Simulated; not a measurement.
# Ti3Nb: the equilibrium cell

The task: find the equilibrium cell of Ti3Nb, and whether it has a gap.

Method: DFT PBEsol, scalar-relativistic, plane waves, PAW.

1 further run of the same task is left out (for a known fault of the program).

**1. Starting point**

Symmetry: Pma2, No. 28, orthorhombic system. The conventional cell has a = 6.587 Å, b = 6.587 Å, c = 6.587 Å, α = 90.00°, β = 90.00°, γ = 90.00°. Nb (site symmetry 2) is surrounded by 2 Nb at 2.85 Å and 6 Ti at 2.85 Å. Ti (site symmetry 2) is surrounded by 6 Ti at 2.85 Å and 2 Nb at 2.85 Å. Around Nb (site symmetry m) lie 2 Nb at 2.85 Å and 6 Ti at 2.85 Å. Ti (site symmetry m) has 2 Nb at 2.85 Å and 6 Ti at 2.85 Å as nearest neighbours. Ti (site symmetry m) is surrounded by 6 Ti at 2.85 Å and 2 Nb at 2.85 Å.

As a file:

```
Nb Ti
1.0
     6.58695    0.00000    0.00000
     0.00000    6.58695    0.00000
     0.00000    0.00000    6.58695
Nb Ti
4 12
Cartesian
  0.0000 0.0000 0.0000
  3.2935 0.0000 0.0000
  1.6467 1.6467 1.6467
  4.9402 4.9402 1.6467
  0.0000 3.2935 0.0000
  0.0000 0.0000 3.2935
  3.2935 3.2935 0.0000
  3.2935 0.0000 3.2935
  4.9402 1.6467 1.6467
  0.0000 3.2935 3.2935
  1.6467 4.9402 1.6467
  1.6467 1.6467 4.9402
  3.2935 3.2935 3.2935
  4.9402 1.6467 4.9402
  1.6467 4.9402 4.9402
  4.9402 4.9402 4.9402
```

**2. Probe: one point at the start**

input.yaml

```yaml
crystal:
  lattice:
    - [6.58695, 0.0, 0.0]
    - [0.0, 6.58695, 0.0]
    - [0.0, 0.0, 6.58695]
  atoms:
    - { symbol: Nb, position: [0.0, 0.0, 0.0] }
    - { symbol: Nb, position: [0.5, 0.0, 0.0] }
    - { symbol: Ti, position: [0.0, 0.5, 0.0] }
    - { symbol: Ti, position: [0.0, 0.0, 0.5] }
    - { symbol: Nb, position: [0.25, 0.25, 0.25] }
    - { symbol: Ti, position: [0.5, 0.5, 0.0] }
    - { symbol: Ti, position: [0.5, 0.0, 0.5] }
    - { symbol: Ti, position: [0.75, 0.25, 0.25] }
    - { symbol: Ti, position: [0.0, 0.5, 0.5] }
    - { symbol: Ti, position: [0.25, 0.75, 0.25] }
    - { symbol: Ti, position: [0.25, 0.25, 0.75] }
    - { symbol: Ti, position: [0.5, 0.5, 0.5] }
    - { symbol: Nb, position: [0.75, 0.75, 0.25] }
    - { symbol: Ti, position: [0.75, 0.25, 0.75] }
    - { symbol: Ti, position: [0.25, 0.75, 0.75] }
    - { symbol: Ti, position: [0.75, 0.75, 0.75] }
basis:
  ecutwfc: 420
kpoints:
  mp_grid: { grid: [4, 4, 4] }
hamiltonian:
  xc: pbesol
scf:
  occupations: { method: gaussian, width: 0.1 }
output:
  forces: true
  stress: true
  eigenvalues: true
```

On the command line:

```bash
> dft run input.yaml --threads 4 --pin off --max-ram 10240MiB --backend cpu --events-out ev --progress --plain --runs-dir out
```

Standard output (excerpt; [...] marks lines left out):

```text
[...]
SCF converged after 7 iterations
Free energy (F): -47667.177490 eV
[...]
E sigma→0 (E₀):  -47667.098616 eV
Entropy (-TS):   -0.157748 eV (-9.859 meV/atom)
Fermi energy:    13.886564 eV
[...]
--- Forces (eV/Å), atoms counted from 1 ---
  atom   1  Nb     0.00000000     0.00000000     0.19812487
  atom   2  Nb     0.00000000     0.00000000     0.19812487
  atom   3  Ti     0.00000000     0.00000000     0.18575258
  atom   4  Ti     0.00000000     0.00000000    -0.18024438
  atom   5  Nb     0.00000000    -0.25520810    -0.22956834
  atom   6  Ti     0.00000000     0.00000000     0.18575258
  atom   7  Ti     0.00000000    -0.00000000    -0.18024438
  atom   8  Ti     0.00000000    -0.17888392    -0.19812577
[...]
--- Stress (GPa, compression-positive) ---
       -7.728253       0.000000       0.000000
        0.000000      -7.930636       0.000000
        0.000000       0.000000      -8.030340
  P = ⅓ Tr σ = -7.8964 GPa (-78.964 kbar)
--- Band table (eV; the first three rows and the last of 27) ---
[...]
```

Wall time 16 s (4 threads of Intel Xeon Platinum 8259CL at 2.50GHz (Skylake/Cascade Lake), shared host); peak memory 1.4 GiB.

Read-out: pressure -7.9 GPa, largest force 0.36 eV/Å, gap on this mesh none (metal). By this gap the next run takes a mesh of 6×6×6.

**3. The relaxation**

input.yaml: that of step 2 with these lines changed.

```diff
@@ -25,3 +25,3 @@
 kpoints:
-  mp_grid: { grid: [4, 4, 4] }
+  mp_grid: { grid: [6, 6, 6] }
 hamiltonian:
@@ -34 +34,10 @@
   eigenvalues: true
+  write_density: true
+  write_potential: true
+  elf: true
+  volumetric_format: npy
+relax:
+  adjacent_minimum: "off"
+  f_tol: 0.005
+  max_steps: 80
+  cell: { stress_tol: 0.05 }
```

On the command line:

```bash
> dft run input.yaml --threads 4 --pin off --max-ram 10240MiB --backend cpu --events-out ev --progress --plain --runs-dir out
```

Standard output:

```text
Warning: RAYON_NUM_THREADS=4 ignored (pool sized by the plan → 4); use --threads N
Engine: dft, x86_64-unknown-linux-gnu
Pseudopotentials: kind: paw
Pseudopotential: Nb, paw, valence charge 13, recommended cutoff 420 eV (normal), Nb.paw
Pseudopotential: Ti, paw, valence charge 12, recommended cutoff 420 eV (normal), Ti.paw
Functional definition: PBEsol
  exchange = pbesol_x
  correlation = pbesol_c
Crystal: 16 atoms, lattice volume = 285.794 Å³
Basis set: ecut = 420 eV, 5575 PW (Γ), exchange–correlation on 90×90×90 points (8 copies of the dense FFT grid, shifted against one another)
Bands: 118, of which v1, the nominal top of the filled ones, is band 98 counted from 1 (97 counted from 0)
Symmetry: 4 space group operations
Space group: Pma2 (ITA 28), of the structure as read, at distance tolerance 6.6e-5 Å
k-points: 64 of 216 (time reversal used)
Non-local potential: Nb, projectors of the file, l = 0: 3, l = 1: 2, l = 2: 2, l = 3: 1
Non-local potential: Ti, projectors of the file, l = 0: 3, l = 1: 2, l = 2: 3, l = 3: 1
PAW form: soft (Blöchl's): semilocal exchange-correlation on the pseudo side does not see the compensation charge
PAW frozen core: Nb, regenerated for the run's functional, and the local potential with it (the file was generated under x = pbe(κ = 0.804, μ = 0.2195149727645171), c = pbe(β = 0.06672455060314922))
PAW frozen core: Ti, regenerated for the run's functional, and the local potential with it (the file was generated under x = pbe(κ = 0.804, μ = 0.2195149727645171), c = pbe(β = 0.06672455060314922))
PAW one-centre angular grid: Nb, 590 points (default); XC on 64 Gauss nodes
PAW one-centre angular grid: Ti, 590 points (default); XC on 64 Gauss nodes
Initial density: superposition of atomic densities (neutral atoms: chi_scale 0, normalization atom), corrected by the library's trained network
Initial wavefunctions: pseudopotential atomic-orbital guess
Functional: x = pbesol(κ = 0.804, μ = 0.12345679012345678), c = pbesol(β = 0.046)
SCF iter   1: F=—  HF=-47667.216501 eV  |F-HF|=—  |Δ(HF+E_count)|=         —  Δρ=9.11e-3  dr2=4.65e-1  ethr=1.77e-3  ⟨swp⟩=5.8  Hψ=29968  notcnv=0
preconditioner: auto → Kerker (q_TF=auto, 2.562 Å⁻¹)  [metal: Δε(μ)=0.003 eV  Ē_g=2.498 eV  σ=0.100 eV  W_gap=0.01  n_scr=80 (ndim 8)  ℏωp=18.1 eV  f_vac=0.000  D(μ)=31.25/eV (n_scr^D=436)]
SCF iter   2: F=—  HF=-47667.183662 eV  |F-HF|=—  |Δ(HF+E_count)|=   3.28e-2  Δρ=3.79e-3  dr2=6.25e-2  ethr=2.37e-4  ⟨swp⟩=2.1  Hψ=9328  notcnv=0  defer=362
SCF iter   3: F=—  HF=-47667.176684 eV  |F-HF|=—  |Δ(HF+E_count)|=   6.98e-3  Δρ=5.85e-4  dr2=7.30e-4  ethr=3.19e-5  ⟨swp⟩=2.1  Hψ=8985  notcnv=0  defer=361
SCF iter   4: F=—  HF=-47667.176715 eV  |F-HF|=—  |Δ(HF+E_count)|=   3.13e-5  Δρ=2.06e-4  dr2=9.71e-5  ethr=3.73e-7  ⟨swp⟩=2.1  Hψ=9790  notcnv=0  defer=361
SCF iter   5: F=—  HF=-47667.176582 eV  |F-HF|=—  |Δ(HF+E_count)|=   1.33e-4  Δρ=4.90e-5  dr2=7.43e-6  ethr=4.95e-8  ⟨swp⟩=2.1  Hψ=10055  notcnv=0  defer=362
SCF iter   6: F=—  HF=-47667.176581 eV  |F-HF|=—  |Δ(HF+E_count)|=   1.55e-6  Δρ=1.17e-5  dr2=4.61e-7  ethr=3.79e-9  ⟨swp⟩=2.1  Hψ=12807  notcnv=0  defer=362
SCF iter   7: F=-47667.176581 eV  HF=-47667.176581 eV  |F-HF|=3.26e-8  |Δ(HF+E_count)|=   2.34e-8  Δρ=3.30e-6  dr2=3.86e-8  ethr=5.10e-11  ⟨swp⟩=14.7  Hψ=46610  notcnv=0
SCF 1 converged in 7 iterations: F = -47667.176581 eV  dr2 = 3.86e-8
relax step   1: F+E_penalty+E_count = -47667.17658077 eV  Δ(F+E_penalty+E_count) = +0.000e0 eV  max|allowed force component| = 2.722e-1 eV/Å  Δτ_max = 0.0000 Å  P = -7.827 GPa  Ω = 285.794 Å³  (7 SCF iters, dr2 threshold 1.00e-7 eV, accepted)
[... from here on, the SCF cycles and remarks between the steps are left out ...]
relax step   2: F+E_penalty+E_count = -47666.92195278 eV  Δ(F+E_penalty+E_count) = +2.546e-1 eV  max|allowed force component| = 4.579e-1 eV/Å  Δτ_max = 0.0709 Å  P = +12.513 GPa  Ω = 247.395 Å³  energy of the carried Pulay correction = +3.002e-3 eV  (7 SCF iters, dr2 threshold 1.60e-6 eV, rejected (line search))
relax step   3: F+E_penalty+E_count = -47667.70940495 eV  Δ(F+E_penalty+E_count) = -5.328e-1 eV  max|allowed force component| = 1.180e-1 eV/Å  Δτ_max = 0.0388 Å  P = -0.882 GPa  Ω = 269.582 Å³  energy of the carried Pulay correction = +1.217e-3 eV  (9 SCF iters, accepted)
relax step   4: F+E_penalty+E_count = -47667.72466108 eV  Δ(F+E_penalty+E_count) = -1.526e-2 eV  max|allowed force component| = 7.258e-2 eV/Å  Δτ_max = 0.0203 Å  P = +0.299 GPa  Ω = 267.460 Å³  energy of the carried Pulay correction = +1.381e-3 eV  (6 SCF iters, dr2 threshold 1.60e-6 eV, accepted)
relax step   5: F+E_penalty+E_count = -47667.73066208 eV  Δ(F+E_penalty+E_count) = -6.001e-3 eV  max|allowed force component| = 7.201e-2 eV/Å  Δτ_max = 0.0189 Å  P = +0.275 GPa  Ω = 267.648 Å³  energy of the carried Pulay correction = +1.367e-3 eV  (6 SCF iters, dr2 threshold 3.29e-7 eV, accepted)
relax step   6: F+E_penalty+E_count = -47667.74576513 eV  Δ(F+E_penalty+E_count) = -1.510e-2 eV  max|allowed force component| = 1.167e-1 eV/Å  Δτ_max = 0.0357 Å  P = +0.161 GPa  Ω = 267.954 Å³  energy of the carried Pulay correction = +1.343e-3 eV  (6 SCF iters, dr2 threshold 3.24e-7 eV, accepted)
relax step   7: F+E_penalty+E_count = -47667.79896388 eV  Δ(F+E_penalty+E_count) = -5.320e-2 eV  max|allowed force component| = 9.200e-2 eV/Å  Δτ_max = 0.0942 Å  P = -0.145 GPa  Ω = 269.063 Å³  energy of the carried Pulay correction = +1.257e-3 eV  (7 SCF iters, dr2 threshold 8.52e-7 eV, accepted)
relax step   8: F+E_penalty+E_count = -47667.54395541 eV  Δ(F+E_penalty+E_count) = +2.550e-1 eV  max|allowed force component| = 7.026e-1 eV/Å  Δτ_max = 0.1957 Å  P = +0.181 GPa  Ω = 270.012 Å³  energy of the carried Pulay correction = +1.183e-3 eV  (7 SCF iters, dr2 threshold 5.29e-7 eV, rejected (line search))
relax step   9: F+E_penalty+E_count = -47667.80961678 eV  Δ(F+E_penalty+E_count) = -1.065e-2 eV  max|allowed force component| = 3.870e-2 eV/Å  Δτ_max = 0.0221 Å  P = -0.174 GPa  Ω = 269.064 Å³  energy of the carried Pulay correction = +1.257e-3 eV  (10 SCF iters, accepted)
relax step  10: F+E_penalty+E_count = -47667.80997765 eV  Δ(F+E_penalty+E_count) = -3.609e-4 eV  max|allowed force component| = 3.588e-2 eV/Å  Δτ_max = 0.0329 Å  P = +0.197 GPa  Ω = 268.491 Å³  energy of the carried Pulay correction = +1.301e-3 eV  (7 SCF iters, dr2 threshold 9.64e-8 eV, accepted)
relax step  11: F+E_penalty+E_count = -47667.81393533 eV  Δ(F+E_penalty+E_count) = -3.958e-3 eV  max|allowed force component| = 7.794e-3 eV/Å  Δτ_max = 0.0099 Å  P = -0.004 GPa  Ω = 268.820 Å³  energy of the carried Pulay correction = +1.276e-3 eV  (6 SCF iters, dr2 threshold 7.92e-7 eV, accepted)
relax step  12: F+E_penalty+E_count = -47667.81395099 eV  Δ(F+E_penalty+E_count) = -1.566e-5 eV  max|allowed force component| = 6.602e-3 eV/Å  Δτ_max = 0.0017 Å  P = -0.001 GPa  Ω = 268.802 Å³  energy of the carried Pulay correction = +1.277e-3 eV  (6 SCF iters, dr2 threshold 3.80e-9 eV, accepted)
relax step  13: F+E_penalty+E_count = -47667.81396471 eV  Δ(F+E_penalty+E_count) = -1.373e-5 eV  max|allowed force component| = 1.885e-3 eV/Å  Δτ_max = 0.0012 Å  P = +0.004 GPa  Ω = 268.793 Å³  energy of the carried Pulay correction = +1.278e-3 eV  (6 SCF iters, dr2 threshold 2.72e-9 eV, accepted)
relax step  14: F+E_penalty+E_count = -47667.81257099 eV  Δ(F+E_penalty+E_count) = +1.394e-3 eV  max|allowed force component| = 1.930e-3 eV/Å  Δτ_max = 0.0000 Å  P = +0.009 GPa  Ω = 268.793 Å³  stress off target by 1.03e-2 GPa  SCF on the basis re-selected at this cell (its energy is not comparable with the rows above)  (9 SCF iters)
basis re-selected at this cell: Δ(F+E_penalty+E_count) = +1.394e-3 eV, ΔP = +0.005 GPa vs the last step (what re-selecting the basis moved, of the pressure what is left beyond the Pulay correction that the steps carried, after the strain that the cell walked since its last selection, with what the two solves' SCF thresholds leave and, on support functions, any second-order correction that the steps lacked; it is no measure of the basis error at this ecutwfc). This SCF's stress stands 1.03e-2 GPa from its target on what of the cell is left free (relax.cell.stress_tol is 5.00e-2 GPa) and its largest allowed force component is 1.93e-3 eV/Å (relax.f_tol is 5.00e-3 eV/Å): within both
SCF converged after 9 iterations
Free energy (F): -47667.812571 eV
Harris-Foulkes:  -47667.812571 eV  (|F-HF|=1.46e-11)
Internal energy: -47667.688963 eV  (E = F + TS)
E sigma→0 (E₀):  -47667.750767 eV
Entropy (-TS):   -0.123608 eV (-7.726 meV/atom)
Fermi energy:    14.952043 eV
--- Per-component energies (eV) ---
  E_band       = -2019.776090
  E_kinetic    = 4867.316974
  E_local      = -12219.941477  (includes V_loc(G=0)·N_el)
  E_nonlocal   = 604.579895
  E_hartree    = 4765.378095
  E_xc         = -1863.523559
  E_vxc        = -2315.088448  (∫ρ·V_xc dr)
  E_paw        = -24344.569621  (= ΣΔE_a)
  E_vpaw       = -2487.400644  (= ΣTr[D̂ρ^β])
  E_aug_tail   = 0.001420  (compensation charges beyond the density's cutoff)
  E_ewald      = -19479.358138
  E_core_change = 2.427447  (= ΣΔE_core)
  E_smearing   = -0.123608  (= −TS)
  E_closure    = 0.000000  (closes the sum)
  Σ components = -47667.812571   (vs F -47667.812571, Δ=0.00e0)
--- Forces (eV/Å), atoms counted from 1 ---
  atom   1  Nb    -0.00000000     0.00000000     0.00193047
  atom   2  Nb     0.00000000     0.00000000     0.00193047
  atom   3  Ti     0.00000000     0.00000000     0.00057339
  atom   4  Ti    -0.00000000     0.00000000    -0.00004891
  atom   5  Nb    -0.00000000     0.00043875     0.00059181
  atom   6  Ti     0.00000000     0.00000000     0.00057339
  atom   7  Ti    -0.00000000     0.00000000    -0.00004891
  atom   8  Ti     0.00000000    -0.00009541    -0.00049795
  atom   9  Ti     0.00000000     0.00000000    -0.00019756
  atom  10  Ti     0.00000000     0.00009541    -0.00049795
  atom  11  Ti     0.00000000    -0.00001991    -0.00068527
  atom  12  Ti     0.00000000     0.00000000    -0.00019756
  atom  13  Nb     0.00000000    -0.00043875     0.00059181
  atom  14  Ti     0.00000000     0.00108078    -0.00166595
  atom  15  Ti     0.00000000    -0.00108078    -0.00166595
  atom  16  Ti     0.00000000     0.00001991    -0.00068527
  max |Σ_I F_I| component: 6.48e-8 eV/Å
--- Stress (GPa, compression-positive) ---
        0.009440       0.000000       0.000000
        0.000000       0.010264       0.000000
        0.000000       0.000000       0.008319
  P = ⅓ Tr σ = 0.0093 GPa (0.093 kbar)
--- Band table (eV; the first three rows and the last of 64) ---
  k-point 0: bands = ["-41.2790", "-41.2220", "-41.1997", "-41.1931", "-41.1704", "-41.1645", "-41.1455", "-41.1146", "-41.1045", "-41.0699", "-41.0609", "-41.0380", "-39.0530", "-39.0090", "-38.9017", "-38.8777", "-17.9622", "-17.9274", "-17.9014", "-17.8967", "-17.8894", "-17.8284", "-17.7122", "-17.7112", "-17.6781", "-17.6394", "-17.6244", "-17.6102", "-17.6023", "-17.5916", "-17.5839", "-17.5665", "-17.5434", "-17.5284", "-17.5097", "-17.5072", "-17.4963", "-17.4890", "-17.4820", "-17.4702", "-17.4600", "-17.4556", "-17.4043", "-17.3872", "-17.3674", "-17.3586", "-17.3265", "-17.3099", "-17.2942", "-17.2834", "-17.2666", "-17.2209", "-15.5830", "-15.3836", "-15.3784", "-15.3250", "-15.1472", "-15.1392", "-15.0881", "-14.9609", "-14.9047", "-14.8716", "-14.7760", "-14.7207", "8.9059", "11.6907", "11.7671", "11.8210", "11.8358", "11.9919", "12.0574", "12.0583", "12.2509", "12.3251", "12.3341", "12.3405", "12.4489", "12.4641", "12.5057", "13.6877", "13.8051", "13.8729", "13.9436", "13.9514", "13.9987", "14.0664", "14.1776", "14.2437", "14.3046", "14.3847", "14.4769", "14.5277", "14.5923", "14.6788", "14.7688", "14.9058", "14.9089", "15.7574", "15.8003", "15.8284", "15.9088", "15.9579", "15.9860", "16.0088", "16.0639", "16.0743", "16.0921", "16.1257", "16.1296", "16.2089", "16.3400", "16.3404", "16.3813", "16.5101", "16.5426", "16.5959", "16.7061", "16.7988"]
[... 3 lines left out ...]
--- Relaxed structure (13 steps of the walk, 11 accepted, 1 SCFs on fresh bases) ---
  F+E_penalty+E_count = -47667.81257099 eV   max|allowed force component| = 1.930e-3 eV/Å   (the final SCF, on the basis selected at the relaxed cell)
  cell:  # Å, volume = 268.7933 Å³
    - [6.442878151768847, 0.0, 0.0]
    - [0.0, 6.429794692692093, 0.0]
    - [0.0, 0.0, 6.488457528623822]
  atoms:
    - { symbol: Nb, position: [-1.0850250348035899e-35, 0.0, 0.019202076607559234] }
    - { symbol: Nb, position: [0.49999999999999994, 0.0, 0.019202076607559238] }
    - { symbol: Ti, position: [1.8388319010881893e-35, 0.49999999999999994, -0.025377295802200522] }
    - { symbol: Ti, position: [-1.1763955640502081e-35, 0.0, 0.48436483503734995] }
    - { symbol: Nb, position: [0.24999999999999997, 0.2623945837399899, 0.246862902127548] }
    - { symbol: Ti, position: [0.49999999999999994, 0.49999999999999994, -0.025377295802200522] }
    - { symbol: Ti, position: [0.49999999999999994, 0.0, 0.48436483503734995] }
    - { symbol: Ti, position: [0.7499999999999999, 0.2659247937830407, 0.24653658061525202] }
    - { symbol: Ti, position: [3.300760369034079e-35, 0.49999999999999994, 0.517944601955658] }
    - { symbol: Ti, position: [0.24999999999999997, 0.734075206216959, 0.24653658061525202] }
    - { symbol: Ti, position: [0.24999999999999997, 0.22195384807723664, 0.754442069335983] }
    - { symbol: Ti, position: [0.49999999999999994, 0.49999999999999994, 0.517944601955658] }
    - { symbol: Nb, position: [0.7499999999999999, 0.7376054162600099, 0.246862902127548] }
    - { symbol: Ti, position: [0.7499999999999999, 0.22421361784247917, 0.7560242301228504] }
    - { symbol: Ti, position: [0.24999999999999997, 0.7757863821575206, 0.7560242301228504] }
    - { symbol: Ti, position: [0.7499999999999999, 0.7780461519227629, 0.754442069335983] }
```

Run time: 18 min. Hardware: 4 threads of Intel Xeon Platinum 8259CL at 2.50GHz (Skylake/Cascade Lake), shared host; peak memory 2.2 GiB.

The steps of the relaxation:

| step | energy from step 1 (eV/cell) | largest force component (eV/Å) | pressure (GPa) | volume (Å³) |
| --- | --- | --- | --- | --- |
| 1 | 0.0000 | 0.2722 | -7.83 | 285.79 |
| 2 | 0.2546 | 0.4579 | 12.51 | 247.40 |
| 3 | -0.5328 | 0.1180 | -0.88 | 269.58 |
| 4 | -0.5481 | 0.0726 | 0.30 | 267.46 |
| 5 | -0.5541 | 0.0720 | 0.28 | 267.65 |
| 6 | -0.5692 | 0.1167 | 0.16 | 267.95 |
| 7 | -0.6224 | 0.0920 | -0.14 | 269.06 |
| 8 | -0.3674 | 0.7026 | 0.18 | 270.01 |
| 9 | -0.6330 | 0.0387 | -0.17 | 269.06 |
| 10 | -0.6334 | 0.0359 | 0.20 | 268.49 |
| 11 | -0.6374 | 0.0078 | 0.00 | 268.82 |
| 12 | -0.6374 | 0.0066 | 0.00 | 268.80 |
| 13 | -0.6374 | 0.0019 | 0.00 | 268.79 |
| 14 | -0.6360 | 0.0019 | 0.01 | 268.79 |

Step 1 is the start. Step 14 repeats the geometry before it on a plane-wave basis chosen anew for that cell, so its energy need not be comparable with the rows above. Steps 2, 8 were tried and not accepted.

|  | before | after | change |
| --- | --- | --- | --- |
| a (Å) | 6.587 | 6.443 | -2.2 % |
| b (Å) | 6.587 | 6.430 | -2.4 % |
| c (Å) | 6.587 | 6.488 | -1.5 % |
| volume (Å³/atom) | 17.86 | 16.80 | -5.9 % |
| shortest distance (Å) | 2.852 | 2.754 | -3.5 % |
| space group (0.01 Å) | Pma2 | Pma2 | same |

Forces and stress were held to the start's 4 operations: a distortion of lower symmetry was not tested.

Density in a lattice plane of the grid's cell (edges 6.44 and 6.49 Å, at 0.000 of the third edge), which holds Nb and Ti.

Ten even steps from ' ' (0.18 e/Å³) to '@' (9.97 e/Å³):
```
==--::              ::--==--::              ::--
....                  ......                  ..
                                                
                                                
                                                
                                                
                                                
....                  ......                  ..
**++::              ::++**++::              ::++
@@%%==              ==%%@@%%==              ==%%
@@##--              --##@@##--              --##
==--..              ..--==--..              ..--
                                                
                                                
                                                
                                                
..                      ..                      
----..              ..------..              ..--
====--..          ..--++==++--..          ..--==
====--..          ..--++==++--..          ..--==
```
Columns run along the first of these edges and rows up along the second, over one cell in 24 and 20 even steps from the bottom left corner. Atoms in the plane (fractional): Nb at (1.00, 0.02), Nb at (0.50, 0.02), Ti at (1.00, 0.48), Ti at (0.50, 0.48).

ELF in the same plane.

Values, 12 rows by 12 columns:
```
0.69 0.52 0.30 0.56 0.28 0.52 0.69 0.52 0.28 0.56 0.30 0.52
0.19 0.28 0.47 0.46 0.47 0.28 0.19 0.28 0.47 0.46 0.47 0.28
0.54 0.58 0.43 0.25 0.44 0.58 0.54 0.58 0.44 0.25 0.43 0.58
0.15 0.28 0.52 0.51 0.52 0.28 0.15 0.28 0.52 0.51 0.52 0.28
0.58 0.36 0.30 0.66 0.28 0.37 0.58 0.37 0.28 0.66 0.30 0.36
0.04 0.60 0.15 0.47 0.12 0.61 0.07 0.61 0.12 0.47 0.15 0.60
0.50 0.55 0.16 0.45 0.14 0.55 0.52 0.55 0.14 0.45 0.16 0.55
0.14 0.15 0.39 0.51 0.40 0.15 0.14 0.15 0.40 0.51 0.39 0.15
0.26 0.41 0.52 0.46 0.52 0.41 0.26 0.41 0.52 0.46 0.52 0.41
0.32 0.25 0.34 0.46 0.34 0.25 0.31 0.25 0.34 0.46 0.34 0.25
0.65 0.72 0.20 0.36 0.17 0.72 0.66 0.72 0.17 0.36 0.20 0.72
0.16 0.72 0.21 0.35 0.17 0.73 0.21 0.73 0.17 0.35 0.21 0.72
```
Columns run along the first of these edges and rows up along the second, over one cell in 12 and 12 even steps from the bottom left corner. Atoms in the plane (fractional): Nb at (1.00, 0.02), Nb at (0.50, 0.02), Ti at (1.00, 0.48), Ti at (0.50, 0.48).

Both are smooth fields of the valence electrons: close to the nuclei they are not physical.

The highest ELF values outside the cores: 0.68 between the atoms, 1.7 Å from Ti.

**4. Outcome**

| quantity | value |
| --- | --- |
| relaxed cell | a = 6.443 Å, b = 6.430 Å, c = 6.488 Å, α = 90.00°, β = 90.00°, γ = 90.00° |
| space group (0.01 Å) | Pma2 (No. 28) |
| volume | 16.80 Å³/atom |
| formation energy (elements from runs with the same settings, not shown) | +0.05 eV/atom |
| energy, smearing taken to zero | -2979.2344 eV/atom |
| gap on the mesh | none (metal) |
| remaining pressure | 0.01 GPa |

**Reading.** The relaxed volume is 5.9 % smaller than at the start. The mesh shows no gap.
